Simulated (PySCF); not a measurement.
# C3H3AlF2: core binding energies at several levels of theory, part 2 of 4

PySCF 2.14.0. Atoms count from 0.

## Step 5: X-ray photoelectron lines: PBE0, X2C

Job settings and geometry (Å):

```
{"job": {"kind": "xps", "xc": "PBE0"}, "charge": 0, "multiplicity": 1}
F      2.380095     2.046450    -0.300308
Al     1.818670     0.512043    -0.039005
F      2.958575    -0.659489     0.211901
C     -0.034190     0.115500    -0.024041
C     -1.277030     0.528114    -0.084951
C     -1.143198    -0.932379     0.085429
H     -1.958424     1.372076    -0.180323
H     -1.331849    -1.604768    -0.764813
H     -1.353610    -1.394738     1.061413
```

Level: delta-SCF UKS PBE0, pcX-2 on the ionised atom, pcseg-1 elsewhere, spin-free X2C.

What it wrote:

```text
ground state, core basis on atom 0 (F), 134 functions
  cycle   1  E = -558.34681357  |g| = 8.27e-01
  cycle   2  E = -558.17962845  |g| = 1.36e+00
  cycle   3  E = -558.46537762  |g| = 7.22e-02
  cycle   4  E = -558.46628363  |g| = 4.33e-02
  cycle   5  E = -558.46667626  |g| = 1.20e-02
  cycle   6  E = -558.46671067  |g| = 3.79e-03
  cycle   7  E = -558.46671305  |g| = 9.84e-04
  cycle   8  E = -558.46671411  |g| = 3.50e-04
  E(ground) = -558.46583896 Eh
hole in F 1s of atom 0
  cycle   1  E = -532.17132487  |g| = 2.60e+00
  cycle   2  E = -532.33537947  |g| = 1.96e+00
  cycle   3  E = -533.04533342  |g| = 2.61e-01
  cycle   4  E = -533.04200040  |g| = 2.33e-01
  cycle   5  E = -533.07094727  |g| = 3.16e-02
  cycle   6  E = -533.07137570  |g| = 1.47e-02
  cycle   7  E = -533.07148457  |g| = 1.69e-03
  cycle   8  E = -533.07148416  |g| = 1.14e-03
  cycle   9  E = -533.07148460  |g| = 2.15e-04
  E(ion) = -533.07062405 Eh   <S^2> = 0.7550   hole on atom = 1.000   binding energy = 691.039 eV
ground state, core basis on atom 1 (Al), 145 functions
  cycle   1  E = -558.47143493  |g| = 1.91e-01
  cycle   2  E = -558.47074419  |g| = 1.02e-01
  cycle   3  E = -558.47127536  |g| = 8.08e-02
  cycle   4  E = -558.47235241  |g| = 1.22e-02
  cycle   5  E = -558.47237885  |g| = 4.36e-03
  cycle   6  E = -558.47238490  |g| = 2.83e-04
  E(ground) = -558.47196059 Eh
hole in Al 1s of atom 1
  cycle   1  E = -499.90227363  |g| = 4.01e+00
  cycle   2  E = -499.85661328  |g| = 2.01e+00
  cycle   3  E = -500.34027300  |g| = 9.81e-01
  cycle   4  E = -500.81369728  |g| = 4.19e-01
  cycle   5  E = -500.88046917  |g| = 1.67e-01
  cycle   6  E = -500.89525857  |g| = 3.89e-02
  cycle   7  E = -500.89601845  |g| = 8.39e-03
  cycle   8  E = -500.89603316  |g| = 5.89e-03
  cycle   9  E = -500.89604751  |g| = 4.79e-04
  E(ion) = -500.89564905 Eh   <S^2> = 0.7520   hole on atom = 1.000   binding energy = 1566.731 eV
hole in Al 2p of atom 1
  cycle   1  E = -555.20150430  |g| = 1.07e+00
  cycle   2  E = -555.01341304  |g| = 1.01e+00
  cycle   3  E = -555.33274888  |g| = 4.64e-01
  cycle   4  E = -555.45190323  |g| = 1.19e-01
  cycle   5  E = -555.45657818  |g| = 6.69e-02
  cycle   6  E = -555.45884749  |g| = 1.37e-02
  cycle   7  E = -555.45896484  |g| = 2.46e-03
  cycle   8  E = -555.45896797  |g| = 1.95e-03
  cycle   9  E = -555.45897065  |g| = 5.11e-04
  cycle  10  E = -555.45897144  |g| = 3.34e-04
  E(ion) = -555.45856294 Eh   <S^2> = 0.7559   hole on atom = 1.003   binding energy = 81.999 eV
  2p3/2 = 81.720 eV   2p1/2 = 82.170 eV
ground state, core basis on atom 3 (C), 134 functions
  cycle   1  E = -558.41899832  |g| = 6.62e-02
  cycle   2  E = -558.41867098  |g| = 5.09e-02
  cycle   3  E = -558.41896204  |g| = 3.44e-02
  cycle   4  E = -558.41922344  |g| = 6.82e-03
  cycle   5  E = -558.41923423  |g| = 7.33e-04
  cycle   6  E = -558.41923256  |g| = 1.96e-04
  E(ground) = -558.41860714 Eh
hole in C 1s of atom 3
  cycle   1  E = -547.17551779  |g| = 1.52e+00
  cycle   2  E = -546.46174703  |g| = 1.86e+00
  cycle   3  E = -547.66818447  |g| = 4.36e-01
  cycle   4  E = -547.73073187  |g| = 2.12e-01
  cycle   5  E = -547.75128358  |g| = 3.97e-02
  cycle   6  E = -547.75197580  |g| = 1.40e-02
  cycle   7  E = -547.75209355  |g| = 5.21e-03
  cycle   8  E = -547.75215574  |g| = 3.17e-03
  cycle   9  E = -547.75218728  |g| = 2.21e-03
  cycle  10  E = -547.75220137  |g| = 8.55e-04
  cycle  11  E = -547.75220132  |g| = 2.05e-04
  E(ion) = -547.75155653 Eh   <S^2> = 0.7899   hole on atom = 1.000   binding energy = 290.265 eV
ground state, core basis on atom 4 (C), 134 functions
  cycle   1  E = -558.41706094  |g| = 6.32e-02
  cycle   2  E = -558.41660893  |g| = 4.98e-02
  cycle   3  E = -558.41688424  |g| = 3.71e-02
  cycle   4  E = -558.41723315  |g| = 1.56e-03
  cycle   5  E = -558.41723286  |g| = 3.29e-04
  E(ground) = -558.41645951 Eh
hole in C 1s of atom 4
  cycle   1  E = -547.15147686  |g| = 1.52e+00
  cycle   2  E = -546.49414783  |g| = 1.82e+00
  cycle   3  E = -547.64204563  |g| = 4.27e-01
  cycle   4  E = -547.69928246  |g| = 2.26e-01
  cycle   5  E = -547.72390487  |g| = 4.48e-02
  cycle   6  E = -547.72483677  |g| = 1.80e-02
  cycle   7  E = -547.72503737  |g| = 6.25e-03
  cycle   8  E = -547.72514835  |g| = 4.41e-03
  cycle   9  E = -547.72521422  |g| = 3.04e-03
  cycle  10  E = -547.72525095  |g| = 1.38e-03
  cycle  11  E = -547.72525360  |g| = 1.99e-04
  E(ion) = -547.72449122 Eh   <S^2> = 0.8083   hole on atom = 1.000   binding energy = 290.943 eV
ground state, core basis on atom 5 (C), 134 functions
  cycle   1  E = -558.41591679  |g| = 5.90e-02
  cycle   2  E = -558.41585822  |g| = 2.19e-02
  cycle   3  E = -558.41580718  |g| = 2.59e-02
  cycle   4  E = -558.41597093  |g| = 4.56e-03
  cycle   5  E = -558.41597702  |g| = 1.80e-04
  E(ground) = -558.41520207 Eh
hole in C 1s of atom 5
  cycle   1  E = -547.16591639  |g| = 1.51e+00
  cycle   2  E = -546.69526130  |g| = 1.70e+00
  cycle   3  E = -547.69164010  |g| = 2.83e-01
  cycle   4  E = -547.72121966  |g| = 9.48e-02
  cycle   5  E = -547.72499155  |g| = 4.13e-02
  cycle   6  E = -547.72573570  |g| = 1.41e-02
  cycle   7  E = -547.72584006  |g| = 2.83e-03
  cycle   8  E = -547.72584724  |g| = 2.00e-03
  cycle   9  E = -547.72584933  |g| = 7.97e-04
  cycle  10  E = -547.72584909  |g| = 1.18e-04
  E(ion) = -547.72506624 Eh   <S^2> = 0.7652   hole on atom = 1.000   binding energy = 290.893 eV
```

Run time: 30 s. Hardware: 1 thread of Arm Neoverse V2, shared host; peak memory 0.52 GiB.

Binding energies by hole, beside the orbital energy of the ground state; the difference holds orbital relaxation and, for a density functional, its self-interaction error:

```
       hole  stands for                      environment  ΔSCF (eV; 2p as the shell's mean)  −ε (eV)   ⟨S²⟩
  F1s on F0      F0, F2            fluorine bonded to Al                             691.04    673.7  0.755
Al1s on Al1         Al1       aluminium bonded to C, 2 F                            1566.73   1531.8  0.752
Al2p on Al1         Al1       aluminium bonded to C, 2 F                              81.87     74.6  0.756
  C1s on C3          C3  fully substituted alkene carbon                             290.27    279.0  0.790
  C1s on C4          C4                        alkene CH                             290.94    279.6  0.808
  C1s on C5          C5       three-membered-ring carbon                             290.89    279.2  0.765
```

Each hole run stands for the others of its class of like atoms.

With the spin-orbit splitting: Al1 2p3/2 81.72, 2p1/2 82.17 eV. The table gives each 2p level as the mean over the whole 2p shell (two parts 2p3/2, one part 2p1/2), which differs a little from the single hole in the log.

## Step 6: Core holes by ΔSCF: PBE, X2C

Same as in step 5 but for these lines:

```diff
@@ -1,2 +1,2 @@
-{"job": {"kind": "xps", "xc": "PBE0"}, "charge": 0, "multiplicity": 1}
+{"job": {"kind": "xps", "xc": "PBE"}, "charge": 0, "multiplicity": 1}
 F      2.380095     2.046450    -0.300308
```

Method: delta-SCF UKS PBE, pcX-2 on the ionised atom, pcseg-1 elsewhere, spin-free X2C.

What it wrote:

```text
ground state, core basis on atom 0 (F), 134 functions
  cycle   1  E = -558.27975278  |g| = 9.39e-01
  cycle   2  E = -557.66481068  |g| = 2.14e+00
  cycle   3  E = -558.43322975  |g| = 1.99e-01
  cycle   4  E = -558.44199461  |g| = 8.78e-02
  cycle   5  E = -558.44336878  |g| = 3.78e-02
  cycle   6  E = -558.44369745  |g| = 1.38e-02
  cycle   7  E = -558.44374169  |g| = 5.35e-03
  cycle   8  E = -558.44374601  |g| = 1.18e-03
  cycle   9  E = -558.44374534  |g| = 1.97e-04
  E(ground) = -558.44255132 Eh
hole in F 1s of atom 0
  cycle   1  E = -532.15242860  |g| = 2.62e+00
  cycle   2  E = -531.56236435  |g| = 2.44e+00
  cycle   3  E = -532.76910845  |g| = 7.01e-01
  cycle   4  E = -532.72553983  |g| = 7.38e-01
  cycle   5  E = -533.04313795  |g| = 1.68e-01
  cycle   6  E = -533.05011228  |g| = 1.32e-01
  cycle   7  E = -533.05909134  |g| = 1.63e-02
  cycle   8  E = -533.05932786  |g| = 3.53e-03
  cycle   9  E = -533.05933203  |g| = 2.22e-03
  cycle  10  E = -533.05933428  |g| = 4.37e-04
  E(ion) = -533.05814518 Eh   <S^2> = 0.7540   hole on atom = 1.000   binding energy = 690.745 eV
ground state, core basis on atom 1 (Al), 145 functions
  cycle   1  E = -558.44754842  |g| = 2.37e-01
  cycle   2  E = -558.44569492  |g| = 1.30e-01
  cycle   3  E = -558.44313777  |g| = 1.66e-01
  cycle   4  E = -558.44811564  |g| = 4.13e-02
  cycle   5  E = -558.44847593  |g| = 1.52e-02
  cycle   6  E = -558.44853406  |g| = 1.37e-03
  cycle   7  E = -558.44853262  |g| = 4.48e-04
  E(ground) = -558.44800057 Eh
hole in Al 1s of atom 1
  cycle   1  E = -499.91110228  |g| = 4.04e+00
  cycle   2  E = -498.22231067  |g| = 2.75e+00
  cycle   3  E = -489.54642298  |g| = 3.18e+00
  cycle   4  E = -500.18092197  |g| = 1.34e+00
  cycle   5  E = -500.84199618  |g| = 3.79e-01
  cycle   6  E = -500.82665856  |g| = 4.18e-01
  cycle   7  E = -500.91186302  |g| = 1.00e-01
  cycle   8  E = -500.91624626  |g| = 4.11e-02
  cycle   9  E = -500.91714113  |g| = 1.64e-02
  cycle  10  E = -500.91722957  |g| = 7.26e-03
  cycle  11  E = -500.91724866  |g| = 2.92e-03
  cycle  12  E = -500.91725144  |g| = 1.24e-03
  cycle  13  E = -500.91725216  |g| = 5.86e-05
  E(ion) = -500.91675184 Eh   <S^2> = 0.7517   hole on atom = 1.000   binding energy = 1565.505 eV
hole in Al 2p of atom 1
  cycle   1  E = -555.18809002  |g| = 1.08e+00
  cycle   2  E = -553.87142952  |g| = 1.70e+00
  cycle   3  E = -555.10896119  |g| = 7.27e-01
  cycle   4  E = -555.39989749  |g| = 3.16e-01
  cycle   5  E = -555.42544664  |g| = 2.16e-01
  cycle   6  E = -555.44904097  |g| = 6.50e-02
  cycle   7  E = -555.45137927  |g| = 2.46e-02
  cycle   8  E = -555.45166134  |g| = 6.02e-03
  cycle   9  E = -555.45167385  |g| = 2.54e-03
  cycle  10  E = -555.45167689  |g| = 6.47e-04
  cycle  11  E = -555.45167686  |g| = 2.81e-04
  E(ion) = -555.45116111 Eh   <S^2> = 0.7549   hole on atom = 1.003   binding energy = 81.548 eV
  2p3/2 = 81.245 eV   2p1/2 = 81.711 eV
ground state, core basis on atom 3 (C), 134 functions
  cycle   1  E = -558.39533661  |g| = 8.44e-02
  cycle   2  E = -558.39312988  |g| = 1.07e-01
  cycle   3  E = -558.39468801  |g| = 6.60e-02
  cycle   4  E = -558.39564005  |g| = 2.62e-02
  cycle   5  E = -558.39578960  |g| = 2.01e-03
  cycle   6  E = -558.39579050  |g| = 4.87e-04
  E(ground) = -558.39490742 Eh
hole in C 1s of atom 3
  cycle   1  E = -547.16449090  |g| = 1.53e+00
  cycle   2  E = -545.71830663  |g| = 2.28e+00
  cycle   3  E = -547.56121685  |g| = 6.29e-01
  cycle   4  E = -547.65412834  |g| = 4.31e-01
  cycle   5  E = -547.73642705  |g| = 1.08e-01
  cycle   6  E = -547.74102974  |g| = 3.84e-02
  cycle   7  E = -547.74165230  |g| = 7.52e-03
  cycle   8  E = -547.74167141  |g| = 5.29e-03
  cycle   9  E = -547.74168558  |g| = 1.24e-03
  cycle  10  E = -547.74168781  |g| = 5.71e-04
  cycle  11  E = -547.74168893  |g| = 1.42e-04
  E(ion) = -547.74080565 Eh   <S^2> = 0.7775   hole on atom = 1.000   binding energy = 289.913 eV
ground state, core basis on atom 4 (C), 134 functions
  cycle   1  E = -558.39386679  |g| = 7.88e-02
  cycle   2  E = -558.39185235  |g| = 9.29e-02
  cycle   3  E = -558.39267936  |g| = 7.33e-02
  cycle   4  E = -558.39412415  |g| = 3.78e-03
  cycle   5  E = -558.39413059  |g| = 1.34e-03
  cycle   6  E = -558.39412926  |g| = 2.43e-04
  E(ground) = -558.39305594 Eh
hole in C 1s of atom 4
  cycle   1  E = -547.14367938  |g| = 1.53e+00
  cycle   2  E = -544.03788427  |g| = 2.62e+00
  cycle   3  E = -547.27688926  |g| = 1.03e+00
  cycle   4  E = -547.57738929  |g| = 5.47e-01
  cycle   5  E = -547.66102959  |g| = 3.34e-01
  cycle   6  E = -547.71267046  |g| = 9.07e-02
  cycle   7  E = -547.71613479  |g| = 3.93e-02
  cycle   8  E = -547.71668134  |g| = 1.56e-02
  cycle   9  E = -547.71676775  |g| = 4.43e-03
  cycle  10  E = -547.71677800  |g| = 2.27e-03
  cycle  11  E = -547.71678332  |g| = 7.99e-04
  cycle  12  E = -547.71678327  |g| = 2.45e-04
  E(ion) = -547.71574685 Eh   <S^2> = 0.7852   hole on atom = 1.000   binding energy = 290.544 eV
ground state, core basis on atom 5 (C), 134 functions
  cycle   1  E = -558.39289064  |g| = 7.32e-02
  cycle   2  E = -558.39267064  |g| = 3.41e-02
  cycle   3  E = -558.39215731  |g| = 5.53e-02
  cycle   4  E = -558.39290567  |g| = 1.46e-02
  cycle   5  E = -558.39296078  |g| = 6.93e-04
  cycle   6  E = -558.39296123  |g| = 2.41e-04
  E(ground) = -558.39188895 Eh
hole in C 1s of atom 5
  cycle   1  E = -547.15658708  |g| = 1.52e+00
  cycle   2  E = -546.03519335  |g| = 2.13e+00
  cycle   3  E = -547.65324175  |g| = 3.90e-01
  cycle   4  E = -547.69554172  |g| = 2.33e-01
  cycle   5  E = -547.71357021  |g| = 1.01e-01
  cycle   6  E = -547.71716442  |g| = 3.57e-02
  cycle   7  E = -547.71774739  |g| = 1.30e-02
  cycle   8  E = -547.71782272  |g| = 3.58e-03
  cycle   9  E = -547.71782903  |g| = 8.88e-04
  cycle  10  E = -547.71782923  |g| = 6.20e-04
  cycle  11  E = -547.71782918  |g| = 1.21e-04
  E(ion) = -547.71676346 Eh   <S^2> = 0.7620   hole on atom = 1.000   binding energy = 290.485 eV
```

Wall time 15 s (1 thread of Arm Neoverse V2, shared host); peak memory 0.52 GiB.

Binding energies by hole, beside the orbital energy of the ground state; the difference holds orbital relaxation and, for a density functional, its self-interaction error:

| hole | stands for | environment | ΔSCF (eV; 2p as the shell's mean) | −ε (eV) | ⟨S²⟩ |
| --- | --- | --- | --- | --- | --- |
| F1s on F0 | F0, F2 | fluorine bonded to Al | 690.74 | 659.8 | 0.754 |
| Al1s on Al1 | Al1 | aluminium bonded to C, 2 F | 1565.51 | 1510.4 | 0.752 |
| Al2p on Al1 | Al1 | aluminium bonded to C, 2 F | 81.40 | 69.6 | 0.755 |
| C1s on C3 | C3 | fully substituted alkene carbon | 289.91 | 269.7 | 0.777 |
| C1s on C4 | C4 | alkene CH | 290.54 | 270.3 | 0.785 |
| C1s on C5 | C5 | three-membered-ring carbon | 290.48 | 269.9 | 0.762 |

Each hole run stands for the others of its class of like atoms.

With the spin-orbit splitting: Al1 2p3/2 81.24, 2p1/2 81.71 eV. The table gives each 2p level as the mean over the whole 2p shell (two parts 2p3/2, one part 2p1/2), which differs a little from the single hole in the log.

## Step 7: Core-electron binding energies: HF, X2C

Same as in step 6 but for these lines:

```diff
@@ -1,2 +1,2 @@
-{"job": {"kind": "xps", "xc": "PBE"}, "charge": 0, "multiplicity": 1}
+{"job": {"kind": "xps", "xc": "HF"}, "charge": 0, "multiplicity": 1}
 F      2.380095     2.046450    -0.300308
```

Method: delta-SCF UKS HF, pcX-2 on the ionised atom, pcseg-1 elsewhere, spin-free X2C.

What it wrote:

```text
ground state, core basis on atom 0 (F), 134 functions
  cycle   1  E = -556.66671810  |g| = 7.35e-01
  cycle   2  E = -556.75810030  |g| = 4.82e-01
  cycle   3  E = -556.79261395  |g| = 5.59e-02
  cycle   4  E = -556.79410005  |g| = 1.34e-02
  cycle   5  E = -556.79417764  |g| = 4.98e-03
  cycle   6  E = -556.79418918  |g| = 1.78e-03
  cycle   7  E = -556.79419112  |g| = 6.05e-04
  cycle   8  E = -556.79419142  |g| = 3.11e-04
  E(ground) = -556.79419142 Eh
hole in F 1s of atom 0
  cycle   1  E = -530.50860324  |g| = 2.56e+00
  cycle   2  E = -531.18135086  |g| = 1.15e+00
  cycle   3  E = -531.39085734  |g| = 7.44e-02
  cycle   4  E = -531.39243151  |g| = 1.82e-02
  cycle   5  E = -531.39266725  |g| = 8.98e-03
  cycle   6  E = -531.39272102  |g| = 3.25e-03
  cycle   7  E = -531.39272907  |g| = 6.70e-04
  cycle   8  E = -531.39272975  |g| = 3.68e-04
  E(ion) = -531.39272975 Eh   <S^2> = 0.7606   hole on atom = 1.000   binding energy = 691.209 eV
ground state, core basis on atom 1 (Al), 145 functions
  cycle   1  E = -556.80022173  |g| = 8.56e-02
  cycle   2  E = -556.80085598  |g| = 3.63e-02
  cycle   3  E = -556.80103907  |g| = 9.86e-03
  cycle   4  E = -556.80105660  |g| = 9.91e-04
  cycle   5  E = -556.80105702  |g| = 3.88e-04
  E(ground) = -556.80105702 Eh
hole in Al 1s of atom 1
  cycle   1  E = -498.16272500  |g| = 3.96e+00
  cycle   2  E = -499.02997993  |g| = 9.57e-01
  cycle   3  E = -499.11465028  |g| = 1.41e-01
  cycle   4  E = -499.12077047  |g| = 6.71e-02
  cycle   5  E = -499.12261577  |g| = 8.41e-03
  cycle   6  E = -499.12271246  |g| = 4.16e-03
  cycle   7  E = -499.12273234  |g| = 1.59e-03
  cycle   8  E = -499.12273877  |g| = 7.02e-04
  cycle   9  E = -499.12274056  |g| = 3.83e-04
  E(ion) = -499.12274056 Eh   <S^2> = 0.7537   hole on atom = 1.000   binding energy = 1569.507 eV
hole in Al 2p of atom 1
  cycle   1  E = -553.55497931  |g| = 1.06e+00
  cycle   2  E = -553.77203444  |g| = 3.53e-01
  cycle   3  E = -553.79612690  |g| = 7.88e-02
  cycle   4  E = -553.79884273  |g| = 2.85e-02
  cycle   5  E = -553.79936392  |g| = 6.91e-03
  cycle   6  E = -553.79946919  |g| = 3.98e-03
  cycle   7  E = -553.79950487  |g| = 2.57e-03
  cycle   8  E = -553.79953876  |g| = 2.17e-03
  cycle   9  E = -553.79957042  |g| = 2.05e-03
  cycle  10  E = -553.79960748  |g| = 1.97e-03
  cycle  11  E = -553.79968110  |g| = 1.77e-03
  cycle  12  E = -553.79981598  |g| = 1.27e-03
  cycle  13  E = -553.79984589  |g| = 6.07e-04
  cycle  14  E = -553.79985094  |g| = 3.78e-04
  E(ion) = -553.79985094 Eh   <S^2> = 0.8154   hole on atom = 1.003   binding energy = 81.667 eV
  2p3/2 = 81.488 eV   2p1/2 = 81.891 eV
ground state, core basis on atom 3 (C), 134 functions
  cycle   1  E = -556.74605005  |g| = 3.42e-02
  cycle   2  E = -556.74622469  |g| = 8.79e-03
  cycle   3  E = -556.74624091  |g| = 4.97e-03
  cycle   4  E = -556.74624656  |g| = 7.52e-04
  cycle   5  E = -556.74624686  |g| = 2.61e-04
  E(ground) = -556.74624686 Eh
hole in C 1s of atom 3
  cycle   1  E = -545.50000671  |g| = 1.50e+00
  cycle   2  E = -545.76177937  |g| = 9.58e-01
  cycle   3  E = -546.06772605  |g| = 1.50e-01
  cycle   4  E = -546.07803769  |g| = 4.12e-02
  cycle   5  E = -546.07936572  |g| = 2.16e-02
  cycle   6  E = -546.08058081  |g| = 1.58e-02
  cycle   7  E = -546.08163573  |g| = 1.20e-02
  cycle   8  E = -546.08238704  |g| = 9.14e-03
  cycle   9  E = -546.08302069  |g| = 5.27e-03
  cycle  10  E = -546.08328842  |g| = 2.50e-03
  cycle  11  E = -546.08331769  |g| = 1.25e-03
  cycle  12  E = -546.08332388  |g| = 6.36e-04
  cycle  13  E = -546.08332532  |g| = 2.93e-04
  E(ion) = -546.08332532 Eh   <S^2> = 0.9508   hole on atom = 1.000   binding energy = 290.153 eV
ground state, core basis on atom 4 (C), 134 functions
  cycle   1  E = -556.74326419  |g| = 2.93e-02
  cycle   2  E = -556.74336866  |g| = 1.03e-02
  cycle   3  E = -556.74339009  |g| = 4.58e-03
  cycle   4  E = -556.74339541  |g| = 3.83e-04
  E(ground) = -556.74339541 Eh
hole in C 1s of atom 4
  cycle   1  E = -545.46194887  |g| = 1.50e+00
  cycle   2  E = -545.72180552  |g| = 9.66e-01
  cycle   3  E = -546.02893345  |g| = 1.55e-01
  cycle   4  E = -546.04099342  |g| = 4.89e-02
  cycle   5  E = -546.04296407  |g| = 2.64e-02
  cycle   6  E = -546.04491501  |g| = 2.03e-02
  cycle   7  E = -546.04667904  |g| = 1.73e-02
  cycle   8  E = -546.04823288  |g| = 1.50e-02
  cycle   9  E = -546.05036823  |g| = 9.19e-03
  cycle  10  E = -546.05120970  |g| = 3.80e-03
  cycle  11  E = -546.05124143  |g| = 1.88e-03
  cycle  12  E = -546.05125934  |g| = 8.54e-04
  cycle  13  E = -546.05126010  |g| = 5.30e-04
  cycle  14  E = -546.05126078  |g| = 3.37e-04
  E(ion) = -546.05126078 Eh   <S^2> = 1.1143   hole on atom = 1.000   binding energy = 290.948 eV
ground state, core basis on atom 5 (C), 134 functions
  cycle   1  E = -556.74177115  |g| = 2.66e-02
  cycle   2  E = -556.74185059  |g| = 5.57e-03
  cycle   3  E = -556.74185779  |g| = 2.96e-03
  cycle   4  E = -556.74185993  |g| = 4.37e-04
  E(ground) = -556.74185993 Eh
hole in C 1s of atom 5
  cycle   1  E = -545.47867838  |g| = 1.49e+00
  cycle   2  E = -545.80087535  |g| = 8.40e-01
  cycle   3  E = -546.03310862  |g| = 1.18e-01
  cycle   4  E = -546.03944610  |g| = 2.65e-02
  cycle   5  E = -546.04017402  |g| = 1.68e-02
  cycle   6  E = -546.04065485  |g| = 1.03e-02
  cycle   7  E = -546.04092855  |g| = 4.77e-03
  cycle   8  E = -546.04098417  |g| = 1.81e-03
  cycle   9  E = -546.04099241  |g| = 6.99e-04
  cycle  10  E = -546.04099405  |g| = 5.48e-04
  cycle  11  E = -546.04099505  |g| = 5.30e-04
  cycle  12  E = -546.04099586  |g| = 5.30e-04
  cycle  13  E = -546.04099593  |g| = 5.31e-04
  cycle  14  E = -546.04099430  |g| = 5.17e-04
  cycle  15  E = -546.04098131  |g| = 3.75e-04
  E(ion) = -546.04098131 Eh   <S^2> = 0.7969   hole on atom = 1.000   binding energy = 291.186 eV
```

It took 22 s on 1 thread of Arm Neoverse V2, shared host; peak memory 0.52 GiB.

The holes in one table. −ε is the ground-state orbital energy:

```
       hole  stands for                      environment  ΔSCF (eV; 2p as the shell's mean)  −ε (eV)   ⟨S²⟩
  F1s on F0      F0, F2            fluorine bonded to Al                             691.21    715.3  0.761
Al1s on Al1         Al1       aluminium bonded to C, 2 F                            1569.51   1595.6  0.754
Al2p on Al1         Al1       aluminium bonded to C, 2 F                              81.62     88.3  0.815
  C1s on C3          C3  fully substituted alkene carbon                  290.15 (doubtful)    306.0  0.951
  C1s on C4          C4                        alkene CH                  290.95 (doubtful)    307.0  1.114
  C1s on C5          C5       three-membered-ring carbon                             291.19    306.5  0.797
```

Each hole run stands for the others of its class of like atoms.

Doubtful: the ion did not converge, its hole moved, or its ⟨S²⟩ is well above 0.75.

With the spin-orbit splitting: Al1 2p3/2 81.49, 2p1/2 81.89 eV. The table gives each 2p level as the mean over the whole 2p shell (two parts 2p3/2, one part 2p1/2), which differs a little from the single hole in the log.

(Continued in part 3 of 4.)
